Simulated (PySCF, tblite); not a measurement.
# C₅H₁₁B₂GeN: geometry, infrared bands and NMR shifts

Wanted: the infrared bands and NMR shifts of C₅H₁₁B₂GeN (`CB1C=[CH][GeH2][B](N)C=C1`), by calculation.

The runs use tblite 0.8.0 and PySCF 2.14.0, with density-fitted response routines of our own; the level of theory stands in each step. All values are computed, except where a source is named. Atoms count from 0, in the outputs and in this text.

## (1) The starting structure

20 atoms, charge 0, multiplicity 1; geometry from: force field or distance geometry start.

Bonds of the start (Å): C0–B1 1.62, B1–C2 1.56, C2–C3 1.33, C3–Ge4 1.90, Ge4–B5 2.00, B5–N6 1.53, B5–C7 1.56, C7–C8 1.33, C8–B1 1.55, C0–H9 1.10, C0–H10 1.12, C0–H11 1.13, C2–H12 1.09, C3–H13 1.09, Ge4–H14 1.54, Ge4–H15 1.56, N6–H16 1.05, N6–H17 1.03, C7–H18 1.10, C8–H19 1.08.

## (2) Geometry optimisation with GFN2-xTB

What the job is given:

```
{"job": {"kind": "relax", "xc": "GFN2-xTB", "basis": "xTB"}, "charge": 0, "multiplicity": 1}
C      3.033900    -0.656300    -0.130500
B      1.530700    -0.235500     0.302200
C      1.225400     1.227200    -0.134000
C      0.098300     1.938000    -0.108100
Ge    -1.633200     1.475200     0.523200
B     -1.873500    -0.496000     0.256500
N     -3.160900    -0.865200    -0.482800
C     -0.741300    -1.567500     0.354900
C      0.583000    -1.465600     0.371600
H      3.391100    -1.484300     0.491700
H      3.637200     0.272100     0.003500
H      3.021000    -0.958300    -1.214900
H      2.057900     1.794700    -0.551700
H      0.176900     2.954200    -0.492400
H     -1.771800     1.804300     2.020000
H     -2.711000     2.289200    -0.254000
H     -2.896100    -0.814800    -1.499900
H     -3.924100    -0.185500    -0.320700
H     -1.126600    -2.591400     0.414100
H      1.078000    -2.424000     0.448200
```

On the command line:

```
$ OMP_NUM_THREADS=1 python probes_run.py task.json out
```

The driver reads the jobs from task.json and runs them one after another.

Output:

```text
step      E/eV     max force
  0    -639.32384    1.933
  1    -639.60274    1.406
  2    -639.80367    1.287
  3    -639.87682    1.012
  4    -640.00217    0.828
  5    -640.06484    0.855
  6    -640.16876    1.014
  7    -640.26508    1.074
  8    -640.37728    0.861
  9    -640.45100    0.553
 10    -640.50943    0.576
 11    -640.55954    1.077
 12    -640.58985    1.138
 13    -640.64621    0.473
 14    -640.68368    0.348
 15    -640.70386    0.350
 16    -640.72504    0.346
 17    -640.74326    0.405
 18    -640.76518    0.342
 19    -640.78097    0.274
 20    -640.79305    0.271
 21    -640.80285    0.219
 22    -640.81221    0.254
 23    -640.81969    0.210
 24    -640.82471    0.139
 25    -640.82806    0.194
 26    -640.83122    0.173
 27    -640.83598    0.174
 28    -640.84036    0.155
 29    -640.84459    0.117
 30    -640.84753    0.112
 31    -640.85024    0.128
 32    -640.85302    0.132
 33    -640.85539    0.119
 34    -640.85672    0.063
 35    -640.85740    0.053
 36    -640.85798    0.057
 37    -640.85861    0.056
 38    -640.85921    0.063
 39    -640.85979    0.082
 40    -640.86045    0.096
 41    -640.86120    0.083
 42    -640.86185    0.061
 43    -640.86227    0.048
 44    -640.86255    0.038
 45    -640.86285    0.042
 46    -640.86325    0.057
 47    -640.86358    0.046
 48    -640.86375    0.021
 49    -640.86384    0.018
 50    -640.86391    0.022
 51    -640.86402    0.032
 52    -640.86413    0.029
 53    -640.86423    0.024
 54    -640.86430    0.022
 55    -640.86437    0.023
 56    -640.86445    0.027
 57    -640.86454    0.023
 58    -640.86463    0.024
 59    -640.86471    0.023
 60    -640.86484    0.028
 61    -640.86504    0.039
 62    -640.86531    0.044
 63    -640.86559    0.039
 64    -640.86578    0.030
 65    -640.86590    0.030
 66    -640.86602    0.024
 67    -640.86612    0.023
 68    -640.86622    0.025
 69    -640.86632    0.031
 70    -640.86646    0.034
 71    -640.86663    0.041
 72    -640.86680    0.033
 73    -640.86694    0.029
 74    -640.86706    0.028
 75    -640.86720    0.027
 76    -640.86735    0.032
 77    -640.86754    0.047
 78    -640.86778    0.060
 79    -640.86808    0.059
 80    -640.86844    0.051
 81    -640.86884    0.052
 82    -640.86932    0.070
 83    -640.87010    0.120
 84    -640.87158    0.176
 85    -640.87415    0.220
 86    -640.87786    0.210
 87    -640.88256    0.198
 88    -640.87834    0.269
 89    -640.88998    0.158
 90    -640.89276    0.150
 91    -640.89858    0.150
 92    -640.90317    0.190
 93    -640.90714    0.204
 94    -640.91039    0.178
 95    -640.91377    0.143
 96    -640.91714    0.131
 97    -640.92158    0.196
 98    -640.92522    0.181
 99    -640.93392    0.236
100    -640.94181    0.261
101    -640.93804    0.315
102    -640.95245    0.215
103    -640.95557    0.127
104    -640.96006    0.094
105    -640.96116    0.079
106    -640.96283    0.096
107    -640.96431    0.074
108    -640.96532    0.059
109    -640.96628    0.069
110    -640.96719    0.080
111    -640.96797    0.080
112    -640.96866    0.075
113    -640.96945    0.071
114    -640.97044    0.065
115    -640.97167    0.081
116    -640.97294    0.072
117    -640.97398    0.073
118    -640.97487    0.065
119    -640.97561    0.086
120    -640.97646    0.081
121    -640.97724    0.067
122    -640.97804    0.062
123    -640.97840    0.061
124    -640.97901    0.060
125    -640.97946    0.050
126    -640.97977    0.035
127    -640.98005    0.039
128    -640.98036    0.045
129    -640.98073    0.044
130    -640.98122    0.044
131    -640.98151    0.040
132    -640.98178    0.038
133    -640.98199    0.034
134    -640.98221    0.032
135    -640.98246    0.036
136    -640.98276    0.043
137    -640.98306    0.039
138    -640.98335    0.031
139    -640.98361    0.032
140    -640.98388    0.038
141    -640.98426    0.046
142    -640.98485    0.070
143    -640.98577    0.090
144    -640.98712    0.094
145    -640.98880    0.105
146    -640.99054    0.110
147    -640.99212    0.087
148    -640.99353    0.100
149    -640.99491    0.117
150    -640.99621    0.112
151    -640.99763    0.080
152    -640.99877    0.067
153    -640.99959    0.116
154    -641.00054    0.081
155    -641.00151    0.047
156    -641.00202    0.062
157    -641.00255    0.048
158    -641.00302    0.046
159    -641.00356    0.069
160    -641.00402    0.059
161    -641.00447    0.052
162    -641.00479    0.041
163    -641.00511    0.045
164    -641.00530    0.036
165    -641.00543    0.031
166    -641.00553    0.022
167    -641.00566    0.022
168    -641.00575    0.017
169    -641.00580    0.013
170    -641.00584    0.013
171    -641.00587    0.012
172    -641.00592    0.018
173    -641.00599    0.029
174    -641.00607    0.030
175    -641.00614    0.021
176    -641.00618    0.011
177    -641.00620    0.007
```

Along the way: (not every step is listed)

| step | energy from step 0 (eV) | largest force (eV/Å) |
| --- | --- | --- |
| 0 | 0.0000 | 1.9327 |
| 1 | -0.2789 | 1.4064 |
| 2 | -0.4798 | 1.2866 |
| 3 | -0.5530 | 1.0124 |
| 4 | -0.6783 | 0.8275 |
| 5 | -0.7410 | 0.8550 |
| 6 | -0.8449 | 1.0140 |
| 7 | -0.9412 | 1.0738 |
| 8 | -1.0534 | 0.8611 |
| 24 | -1.5009 | 0.1388 |
| 40 | -1.5366 | 0.0960 |
| 56 | -1.5406 | 0.0270 |
| 72 | -1.5430 | 0.0331 |
| 88 | -1.5545 | 0.2687 |
| 104 | -1.6362 | 0.0942 |
| 120 | -1.6526 | 0.0814 |
| 136 | -1.6589 | 0.0427 |
| 152 | -1.6749 | 0.0665 |
| 168 | -1.6819 | 0.0174 |
| 172 | -1.6821 | 0.0183 |
| 173 | -1.6821 | 0.0294 |
| 174 | -1.6822 | 0.0296 |
| 175 | -1.6823 | 0.0210 |
| 176 | -1.6823 | 0.0108 |
| 177 | -1.6824 | 0.0067 |

Distances of close pairs at the start and the end, largest changes first:

| bond | before (Å) | after (Å) | change (Å) |
| --- | --- | --- | --- |
| B5–N6 | 1.530 | 1.384 | -0.145 |
| C3–Ge4 | 1.900 | 1.952 | +0.052 |
| N6–H16 | 1.052 | 1.008 | -0.044 |
| Ge4–H15 | 1.558 | 1.520 | -0.038 |
| C0–H11 | 1.126 | 1.091 | -0.035 |
| C0–B1 | 1.620 | 1.585 | -0.035 |
| N6–H17 | 1.035 | 1.007 | -0.028 |
| C0–H10 | 1.115 | 1.088 | -0.027 |

The end geometry stands in the next job.

## (3) Infrared spectrum with GFN2-xTB

What the job is given:

```
{"job": {"kind": "ir", "xc": "GFN2-xTB", "basis": "xTB"}, "charge": 0, "multiplicity": 1}
C      2.646623    -0.528075     0.770100
B      1.444341    -0.201767    -0.209991
C      1.343662     1.237107    -0.786511
C      0.290951     2.036169    -0.609114
Ge    -1.278057     1.436799     0.385350
B     -1.789999    -0.494105     0.041119
N     -3.097393    -0.892703     0.260877
C     -0.799006    -1.530339    -0.547914
C      0.529739    -1.374588    -0.652415
H      2.486543    -1.415170     1.378873
H      2.883370     0.301324     1.433228
H      3.540043    -0.709372     0.170905
H      2.219725     1.633418    -1.298783
H      0.317483     3.053949    -0.984849
H     -0.999300     1.807605     1.829842
H     -2.371434     2.446737     0.076595
H     -3.431831    -1.828949     0.092096
H     -3.815002    -0.280326     0.613188
H     -1.218430    -2.474368    -0.898422
H      1.092827    -2.212669    -1.067209
```

Output:

```text
mode    cm-1     km/mol
  1      24.2      2.58
  2      42.2      0.96
  3      59.7      1.22
  4     148.9      2.87
  5     164.8      1.17
  6     189.6      0.27
  7     231.3      3.57
  8     242.2      2.48
  9     295.8      3.23
 10     310.5     11.53
 11     397.9     10.18
 12     434.4      5.68
 13     466.9     23.73
 14     474.6      8.43
 15     561.2      9.50
 16     573.5      2.06
 17     583.7      5.41
 18     624.4    162.61
 19     625.0     20.83
 20     675.3     99.47
 21     703.1     14.12
 22     710.9    156.95
 23     746.5     55.05
 24     811.0     99.80
 25     834.7     37.01
 26     860.8      0.72
 27     898.2    257.92
 28     956.4      0.64
 29     981.7     12.32
 30    1072.3    103.61
 31    1074.8     59.88
 32    1121.5     11.60
 33    1167.6     56.47
 34    1222.2     37.33
 35    1305.9     16.87
 36    1324.7     54.82
 37    1374.0     41.04
 38    1380.8     65.14
 39    1482.1      1.88
 40    1498.3      0.55
 41    1533.3    110.18
 42    1607.5      8.81
 43    1622.0      6.92
 44    1858.9    553.67
 45    1913.0    618.94
 46    2935.1     49.81
 47    2954.8     68.92
 48    2957.2    140.02
 49    2988.1     90.24
 50    2990.6     38.25
 51    3027.1     45.70
 52    3031.7     19.78
 53    3450.5      1.02
 54    3492.6      4.98
```

The strongest bands and the atoms that carry them (share of the mass-weighted mode):

| cm⁻¹ | km/mol | atoms |
| --- | --- | --- |
| 624 | 162.6 | H16 47 %, H17 23 %, N6 17 % |
| 711 | 156.9 | H14 32 %, H13 17 %, H12 14 % |
| 898 | 257.9 | H15 51 %, H14 47 % |
| 1072 | 103.6 | B1 62 %, C0 15 % |
| 1533 | 110.2 | H16 39 %, H17 39 %, N6 18 % |
| 1859 | 553.7 | H15 59 %, H14 40 % |
| 1913 | 618.9 | H14 59 %, H15 39 % |
| 2957 | 140.0 | H18 45 %, H19 36 % |

## (4) NMR shieldings: PBE0/pcSseg-1

Settings changed since step 3:

```diff
@@ -1,2 +1,2 @@
-{"job": {"kind": "ir", "xc": "GFN2-xTB", "basis": "xTB"}, "charge": 0, "multiplicity": 1}
+{"job": {"kind": "nmr", "xc": "PBE0", "basis": "pcSseg-1"}, "charge": 0, "multiplicity": 1}
 C      2.646623    -0.528075     0.770100
```

Level: GIAO PBE0/pcSseg-1 NMR shielding, non-relativistic, gas phase.

Output:

```text
coarse grid: 75992 points
cycle   1  E = -2377.6122000975  dE =  3.994e-01  |g| = 9.806e-01  |ddm| = 4.171e+00
cycle   2  E = -2377.5881922512  dE =  2.401e-02  |g| = 9.944e-01  |ddm| = 1.245e+00
cycle   3  E = -2377.7240697088  dE = -1.359e-01  |g| = 9.694e-02  |ddm| = 7.549e-01
cycle   4  E = -2377.7252951270  dE = -1.225e-03  |g| = 5.392e-02  |ddm| = 1.205e-01
cycle   5  E = -2377.7260074727  dE = -7.123e-04  |g| = 9.500e-03  |ddm| = 4.664e-02
cycle   6  E = -2377.7260285206  dE = -2.105e-05  |g| = 3.161e-03  |ddm| = 1.146e-02
cycle   7  E = -2377.7260311781  dE = -2.658e-06  |g| = 8.338e-04  |ddm| = 3.789e-03
final grid: 161584 points
cycle   8  E = -2377.7260338777  dE =  1.417e-07  |g| = 1.237e-03  |ddm| = 3.245e-03
cycle   9  E = -2377.7260332168  dE =  6.609e-07  |g| = 2.016e-03  |ddm| = 2.835e-03
cycle  10  E = -2377.7260342858  dE = -1.069e-06  |g| = 1.571e-04  |ddm| = 1.705e-03
cycle  11  E = -2377.7260342922  dE = -6.353e-09  |g| = 2.669e-05  |ddm| = 1.536e-04
cycle  12  E = -2377.7260342923  dE = -1.678e-10  |g| = 8.696e-06  |ddm| = 2.854e-05
converged SCF energy = -2377.7260342923

GIAO shielding tensors (ppm)
atom      isotropic    diamagn.    paramagn.     s11        s22        s33       span
  0 C      171.924     252.570     -80.646    149.429    182.198    184.145     34.716
  1 B       21.551     188.371    -166.820    -42.455    -11.024    118.131    160.586
  2 C       20.185     259.739    -239.554   -100.553     12.839    148.269    248.822
  3 C       43.157     258.306    -215.149    -69.178     15.564    183.086    252.264
  4 Ge    1614.051    2755.959   -1141.908   1498.832   1580.888   1762.432    263.600
  5 B       58.658     196.120    -137.462     24.794     37.091    114.090     89.297
  6 N      140.614     314.110    -173.496     39.504    182.394    199.945    160.441
  7 C       38.147     257.484    -219.338    -63.987     22.810    155.616    219.602
  8 C       10.606     258.988    -248.382   -112.949     -0.537    145.303    258.252
  9 H       30.586      31.171      -0.585     27.486     29.534     34.737      7.250
 10 H       30.622      30.685      -0.063     27.385     29.590     34.891      7.505
 11 H       31.005      28.476       2.529     27.028     28.626     37.362     10.334
 12 H       23.796      30.530      -6.734     20.472     24.254     26.662      6.190
 13 H       24.569      31.078      -6.509     22.349     23.692     27.665      5.316
 14 H       27.860      30.243      -2.384     21.327     23.422     38.829     17.502
 15 H       27.999      30.215      -2.215     21.175     23.600     39.224     18.049
 16 H       27.062      29.455      -2.393     22.541     24.081     34.563     12.023
 17 H       27.314      29.595      -2.280     21.557     26.675     33.712     12.155
 18 H       25.067      31.662      -6.595     22.857     24.273     28.071      5.214
 19 H       23.786      31.033      -7.247     20.014     24.166     27.179      7.165
```

Wall time 79 s (1 thread of Arm Neoverse N1, shared host); peak memory 0.97 GiB.

The references, computed at this level on geometries of the same kind, shield at (ppm): 1H TMS 31.72, 13C TMS 186.9, 15N NH3 267.7, 11B BF3·OEt2 100.1, 73Ge GeMe4 1331. Their shielding less the atom's gives the shift. The references are single molecules in the gas phase, so shifts against H2O, NH3, PH3, H3PO4 or CFCl3 are not on the usual liquid scales and can be off by tens of ppm. Atoms listed in one row are averaged.

| atoms | environment | σ (ppm) | δ (ppm) |
| --- | --- | --- | --- |
| C8 | alkene CH | 10.6 | 176.3 |
| C2 | alkene CH | 20.2 | 166.7 |
| C7 | alkene CH | 38.1 | 148.8 |
| C3 | alkene CH | 43.2 | 143.8 |
| C0 | methyl carbon bonded to B | 171.9 | 15.0 |
| H19 | hydrogen on an alkene CH | 23.79 | 7.93 |
| H12 | hydrogen on an alkene CH | 23.80 | 7.92 |
| H13 | hydrogen on an alkene CH | 24.57 | 7.15 |
| H18 | hydrogen on an alkene CH | 25.07 | 6.65 |
| H16, H17 | hydrogen on a nitrogen bonded to B | 27.19 | 4.53 |
| H14, H15 | hydrogen on a germanium bonded to C, B, in a 7-membered ring | 27.93 | 3.79 |
| H9, H10, H11 | hydrogen on a methyl carbon bonded to B | 30.74 | 0.98 |
| B1 | boron bonded to 3 C, in a 7-membered ring | 21.6 | 78.5 |
| B5 | boron bonded to C, Ge, N, in a 7-membered ring | 58.7 | 41.4 |
| Ge4 | germanium bonded to C, B, 2 H, in a 7-membered ring | 1614 | -283 |
| N6 | nitrogen bonded to B, 2 H | 140.6 | 127.1 |

Charges from the same density, by scheme (e):

| atoms | Mulliken | IAO | Hirshfeld | ESP fit |
| --- | --- | --- | --- | --- |
| C0 | -0.51 | -0.57 | -0.19 | -0.75 |
| B1 | 0.55 | 0.30 | 0.19 | 0.77 |
| C2 | -0.29 | -0.26 | -0.12 | -0.49 |
| C3 | -0.41 | -0.35 | -0.13 | -0.18 |
| Ge4 | 0.19 | 0.43 | 0.23 | 0.16 |
| B5 | 0.33 | 0.01 | 0.08 | 0.35 |
| N6 | -0.42 | -0.50 | -0.22 | -0.90 |
| C7 | -0.31 | -0.25 | -0.12 | -0.22 |
| C8 | -0.31 | -0.22 | -0.09 | -0.46 |

Mayer bond orders: C0–B1 1.03, B1–C2 0.97, C2–C3 1.89, C3–Ge4 0.89, Ge4–B5 0.93, B5–N6 1.37, B5–C7 0.96, C7–C8 1.91, C8–B1 0.98.

Ring of atoms B1, C2, C3, Ge4, B5, C7, C8: NICS(0) 1.4, NICS(1) -1.2, NICS(1)zz 4.0 ppm (means of both faces; NICS(1) differs between them: -2.3 and -0.1).

## (5) Outcome

```
                                                              quantity                                         value
                             strongest single infrared mode (GFN2-xTB)                         1913 cm⁻¹, 619 km/mol
                                          zero-point energy (GFN2-xTB)                                 92.9 kcal/mol
                                13C shifts against TMS (PBE0/pcSseg-1)          176.3, 166.7, 148.8, 143.8, 15.0 ppm
1H shifts against TMS (PBE0/pcSseg-1, means over atoms taken as alike)  7.93, 7.92, 7.15, 6.65, 4.53, 3.79, 0.98 ppm
                           11B shifts against BF3·OEt2 (PBE0/pcSseg-1)                                78.5, 41.4 ppm
                             73Ge shifts against GeMe4 (PBE0/pcSseg-1)                                      -283 ppm
                                15N shifts against NH3 (PBE0/pcSseg-1)                                     127.1 ppm
```

What this shows: Over 177 steps the energy fell by 1.682 eV; of the close pairs, B5–N6 changed most, 1.530 to 1.384 Å. No mode is imaginary among the 54: a minimum at this level. The strongest single mode, at 1913 cm⁻¹, moves mainly H14 and H15. GFN2-xTB is a fitted tight-binding method: band positions and strengths are rough. Its intensities can rank the bands wrongly. Spin-orbit coupling is left out, which matters for shieldings and couplings at and beside the heavy atoms.
